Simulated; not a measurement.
# The first electron to leave Fl

Aim: remove one electron from each of the outer sub-shells of Fl ([Rn] 5f14 6d10 7s2 7p(1/2: 2, 3/2: 0)) in turn, let the ion relax, and find the cheapest removal. The parent's configuration is the lowest that an earlier search found at this level.

Method: Dirac Kohn-Sham, BLYP, spin-unpolarised, spherical densities, finite nucleus. Code: a radial shooting solver on a logarithmic mesh, Libxc functionals.

1 further run of the same task is left out (set aside as unsound or not needed).

## 1. The atom as given

- element: flerovium (Z = 114)
- charge: 0
- electrons: 114
- configuration: [Rn] 5f14 6d10 7s2 7p(1/2: 2, 3/2: 0)
- nuclear rms radius: 6.1036 fm

In the logs a row gives level, spin channel, occupation and eigenvalue; Etot, Ekin, Encl (electron-nucleus), Eh (Hartree) and Exc are energies, all in hartree; err is the last residual, it the number of iterations.

A shell typed twice in an input gives the lower j, then the higher j.

## 2. The parent, Fl

The run's settings:

```text
Z 114
configuration [Rn] 5f14 6d10 7s2 7p2 7p0
relativity Dirac
functional b88,lyp
spin unpolarised
j_filling energy
nucleus finite rms 6.1036 fm
c 137.035999084
```

The program printed:

```text
1s1/2   1   2.0000       -7384.07156337
2s1/2   1   2.0000       -1513.51956378
2p1/2   1   2.0000       -1478.62520591
2p3/2   1   4.0000       -1037.05648782
3s1/2   1   2.0000        -407.12499602
3p1/2   1   2.0000        -389.20263031
3p3/2   1   4.0000        -282.12676927
3d3/2   1   4.0000        -253.22176135
3d5/2   1   6.0000        -235.36368175
4s1/2   1   2.0000        -117.24120300
4p1/2   1   2.0000        -108.27492694
4p3/2   1   4.0000         -77.59578212
4d3/2   1   4.0000         -63.48273032
4d5/2   1   6.0000         -58.62988376
4f5/2   1   6.0000         -40.13276251
4f7/2   1   8.0000         -38.69669389
5s1/2   1   2.0000         -30.88935493
5p1/2   1   2.0000         -26.81384121
5p3/2   1   4.0000         -17.91486995
5d3/2   1   4.0000         -11.93732549
5d5/2   1   6.0000         -10.69406800
5f5/2   1   6.0000          -3.60560712
5f7/2   1   8.0000          -3.33466808
6s1/2   1   2.0000          -5.80039928
6p1/2   1   2.0000          -4.28926939
6p3/2   1   4.0000          -2.35666721
6d3/2   1   4.0000          -0.62024337
6d5/2   1   6.0000          -0.46349553
7s1/2   1   2.0000          -0.47959034
7p1/2   1   2.0000          -0.17833875
7p3/2   1   0.0000          -0.05263622
Etot -49748.106752845364
Ekin 72524.31157368654
Encl -139164.77144894082
Eh 17623.90391858059
Exc -731.5507961716696
err 7.692772237139816e-10
it 15
```

7p1/2 is the highest filled level (-4.853 eV).

From the orbitals of this run (lengths in bohr):

```csv
level,occupation,energy (eV),<r>,outermost maximum (interpolated),90 % within,nodes
5f5/2,6,-98.114,0.6668,0.584,1.000,1
5f7/2,8,-90.741,0.6826,0.596,1.02,1
6p3/2,4,-64.128,1.167,1.07,1.66,4
6d3/2,4,-16.878,1.498,1.26,2.23,3
7s1/2,2,-13.050,2.221,1.91,3.24,6
6d5/2,6,-12.612,1.620,1.33,2.44,3
7p1/2,2,-4.853,2.844,2.26,4.34,5
7p3/2,0,-1.432,4.455,3.32,7.03,5
```

The radial density on a logarithmic grid:

```csv
r (bohr),4πr²ρ (e/bohr)
0.000616,51.36
0.00101,84.38
0.00166,128.9
0.00275,178.4
0.00452,210.4
0.00742,202.5
0.0123,175.6
0.0202,202.8
0.0331,228.9
0.0548,193.7
0.0900,236.2
0.148,165.7
0.245,166.1
0.402,77.34
0.660,57.15
1.09,22.37
1.79,8.450
2.94,1.819
4.87,0.1566
```

## 3. Remove 7p1/2: [Rn] 5f14 6d10 7s2 7p(1/2: 1, 3/2: 0)

Changes since step 2:

```diff
@@ -1,3 +1,3 @@
 Z 114
-configuration [Rn] 5f14 6d10 7s2 7p2 7p0
+configuration [Rn] 5f14 6d10 7s2 7p1 7p0
 relativity Dirac
```

The program printed:

```text
1s1/2   1   2.0000       -7384.39676130
2s1/2   1   2.0000       -1513.84191125
2p1/2   1   2.0000       -1478.94803272
2p3/2   1   4.0000       -1037.37857935
3s1/2   1   2.0000        -407.44686802
3p1/2   1   2.0000        -389.52454490
3p3/2   1   4.0000        -282.44861143
3d3/2   1   4.0000        -253.54347622
3d5/2   1   6.0000        -235.68539648
4s1/2   1   2.0000        -117.56306150
4p1/2   1   2.0000        -108.59679167
4p3/2   1   4.0000         -77.91762766
4d3/2   1   4.0000         -63.80454268
4d5/2   1   6.0000         -58.95169303
4f5/2   1   6.0000         -40.45456963
4f7/2   1   8.0000         -39.01850255
5s1/2   1   2.0000         -31.21121661
5p1/2   1   2.0000         -27.13570306
5p3/2   1   4.0000         -18.23671758
5d3/2   1   4.0000         -12.25911294
5d5/2   1   6.0000         -11.01582679
5f5/2   1   6.0000          -3.92732180
5f7/2   1   8.0000          -3.65638096
6s1/2   1   2.0000          -6.12204967
6p1/2   1   2.0000          -4.61107519
6p3/2   1   4.0000          -2.67891870
6d3/2   1   4.0000          -0.93937794
6d5/2   1   6.0000          -0.78052926
7s1/2   1   2.0000          -0.78167062
7p1/2   1   1.0000          -0.45927572
7p3/2   1   0.0000          -0.28714400
Etot -49747.7911772988
Ekin 72523.5715369349
Encl -139127.50327905721
Eh 17587.434920322976
Exc -731.2943554994715
err 1.5836197974441106e-08
it 14
```

E − E(parent) = 8.587 eV.

## 4. Remove 6d5/2: [Rn] 5f14 6d(3/2: 4, 5/2: 5) 7s2 7p(1/2: 2, 3/2: 0)

Changes since step 3:

```diff
@@ -1,3 +1,3 @@
 Z 114
-configuration [Rn] 5f14 6d10 7s2 7p1 7p0
+configuration [Rn] 5f14 6d4 6d5 7s2 7p2 7p0
 relativity Dirac
```

The program printed:

```text
1s1/2   1   2.0000       -7384.51077007
2s1/2   1   2.0000       -1513.96411543
2p1/2   1   2.0000       -1479.06888493
2p3/2   1   4.0000       -1037.50146549
3s1/2   1   2.0000        -407.56929654
3p1/2   1   2.0000        -389.64698872
3p3/2   1   4.0000        -282.57092770
3d3/2   1   4.0000        -253.66646606
3d5/2   1   6.0000        -235.80828485
4s1/2   1   2.0000        -117.68464737
4p1/2   1   2.0000        -108.71839616
4p3/2   1   4.0000         -78.03902534
4d3/2   1   4.0000         -63.92610829
4d5/2   1   6.0000         -59.07319750
4f5/2   1   6.0000         -40.57611226
4f7/2   1   8.0000         -39.14000897
5s1/2   1   2.0000         -31.33149328
5p1/2   1   2.0000         -27.25594497
5p3/2   1   4.0000         -18.35645429
5d3/2   1   4.0000         -12.37885009
5d5/2   1   6.0000         -11.13547798
5f5/2   1   6.0000          -4.04619178
5f7/2   1   8.0000          -3.77506353
6s1/2   1   2.0000          -6.23862907
6p1/2   1   2.0000          -4.72576171
6p3/2   1   4.0000          -2.78325699
6d3/2   1   4.0000          -1.02614944
6d5/2   1   5.0000          -0.86135040
7s1/2   1   2.0000          -0.83361633
7p1/2   1   2.0000          -0.49743665
7p3/2   1   0.0000          -0.30791292
Etot -49747.44861722429
Ekin 72524.60931218148
Encl -139115.37279847125
Eh 17574.417986422948
Exc -731.1031173574736
err 1.5535905213316166e-08
it 14
```

E − E(parent) = 17.909 eV.

## 5. Remove 7s1/2: [Rn] 5f14 6d10 7s1 7p(1/2: 2, 3/2: 0)

Changes since step 4:

```diff
@@ -1,3 +1,3 @@
 Z 114
-configuration [Rn] 5f14 6d4 6d5 7s2 7p2 7p0
+configuration [Rn] 5f14 6d10 7s1 7p2 7p0
 relativity Dirac
```

The program printed:

```text
1s1/2   1   2.0000       -7384.43841919
2s1/2   1   2.0000       -1513.88311350
2p1/2   1   2.0000       -1478.98913955
2p3/2   1   4.0000       -1037.41971220
3s1/2   1   2.0000        -407.48848701
3p1/2   1   2.0000        -389.56610464
3p3/2   1   4.0000        -282.49028562
3d3/2   1   4.0000        -253.58504554
3d5/2   1   6.0000        -235.72700605
4s1/2   1   2.0000        -117.60497607
4p1/2   1   2.0000        -108.63869259
4p3/2   1   4.0000         -77.95954673
4d3/2   1   4.0000         -63.84644859
4d5/2   1   6.0000         -58.99360291
4f5/2   1   6.0000         -40.49650188
4f7/2   1   8.0000         -39.06043876
5s1/2   1   2.0000         -31.25309986
5p1/2   1   2.0000         -27.17757238
5p3/2   1   4.0000         -18.27847122
5d3/2   1   4.0000         -12.30079422
5d5/2   1   6.0000         -11.05745887
5f5/2   1   6.0000          -3.96880747
5f7/2   1   8.0000          -3.69783597
6s1/2   1   2.0000          -6.16318597
6p1/2   1   2.0000          -4.65205856
6p3/2   1   4.0000          -2.71865949
6d3/2   1   4.0000          -0.97521610
6d5/2   1   6.0000          -0.81483848
7s1/2   1   1.0000          -0.80746204
7p1/2   1   2.0000          -0.47976542
7p3/2   1   0.0000          -0.30005052
Etot -49747.466107442546
Ekin 72522.82667856253
Encl -139121.90208547114
Eh 17582.835837196515
Exc -731.2265377304489
err 1.736373582640018e-08
it 14
```

E − E(parent) = 17.433 eV.

## 6. Remove 6d3/2: [Rn] 5f14 6d(3/2: 3, 5/2: 6) 7s2 7p(1/2: 2, 3/2: 0)

Changes since step 5:

```diff
@@ -1,3 +1,3 @@
 Z 114
-configuration [Rn] 5f14 6d10 7s1 7p2 7p0
+configuration [Rn] 5f14 6d3 6d6 7s2 7p2 7p0
 relativity Dirac
```

The program printed:

```text
1s1/2   1   2.0000       -7384.53475693
2s1/2   1   2.0000       -1513.98695743
2p1/2   1   2.0000       -1479.09226098
2p3/2   1   4.0000       -1037.52411299
3s1/2   1   2.0000        -407.59011642
3p1/2   1   2.0000        -389.66792310
3p3/2   1   4.0000        -282.59163380
3d3/2   1   4.0000        -253.68725286
3d5/2   1   6.0000        -235.82896386
4s1/2   1   2.0000        -117.70487097
4p1/2   1   2.0000        -108.73864535
4p3/2   1   4.0000         -78.05916165
4d3/2   1   4.0000         -63.94625278
4d5/2   1   6.0000         -59.09329622
4f5/2   1   6.0000         -40.59616599
4f7/2   1   8.0000         -39.16004855
5s1/2   1   2.0000         -31.35110405
5p1/2   1   2.0000         -27.27556244
5p3/2   1   4.0000         -18.37600332
5d3/2   1   4.0000         -12.39831909
5d5/2   1   6.0000         -11.15488358
5f5/2   1   6.0000          -4.06501687
5f7/2   1   8.0000          -3.79378418
6s1/2   1   2.0000          -6.25572542
6p1/2   1   2.0000          -4.74212175
6p3/2   1   4.0000          -2.79633913
6d3/2   1   3.0000          -1.03555663
6d5/2   1   6.0000          -0.86967733
7s1/2   1   2.0000          -0.83750101
7p1/2   1   2.0000          -0.49984616
7p3/2   1   0.0000          -0.30884237
Etot -49747.28327742897
Ekin 72524.15314827864
Encl -139112.69951373903
Eh 17572.33561365783
Exc -731.0725256264084
err 1.5340049384037753e-08
it 14
```

E − E(parent) = 22.408 eV.

## 7. What came out

```csv
case,final configuration,Δ-SCF (eV),−ε of the level emptied (eV)
remove 7p1/2,"[Rn] 5f14 6d10 7s2 7p(1/2: 1, 3/2: 0)",8.587,4.853
remove 7s1/2,"[Rn] 5f14 6d10 7s1 7p(1/2: 2, 3/2: 0)",17.433,13.050
remove 6d5/2,"[Rn] 5f14 6d(3/2: 4, 5/2: 5) 7s2 7p(1/2: 2, 3/2: 0)",17.909,12.612
remove 6d3/2,"[Rn] 5f14 6d(3/2: 3, 5/2: 6) 7s2 7p(1/2: 2, 3/2: 0)",22.408,16.878
```

In words: The 7p1/2 electron leaves first, at 8.587 eV; the next cheapest, 7s1/2, costs 17.433 eV. 7p1/2 is also the highest occupied level of the parent.

Cost: 5 timed runs behind this took 0.28 to 5.4 s of wall time each (median 0.28 s), on one thread (processor not recorded).
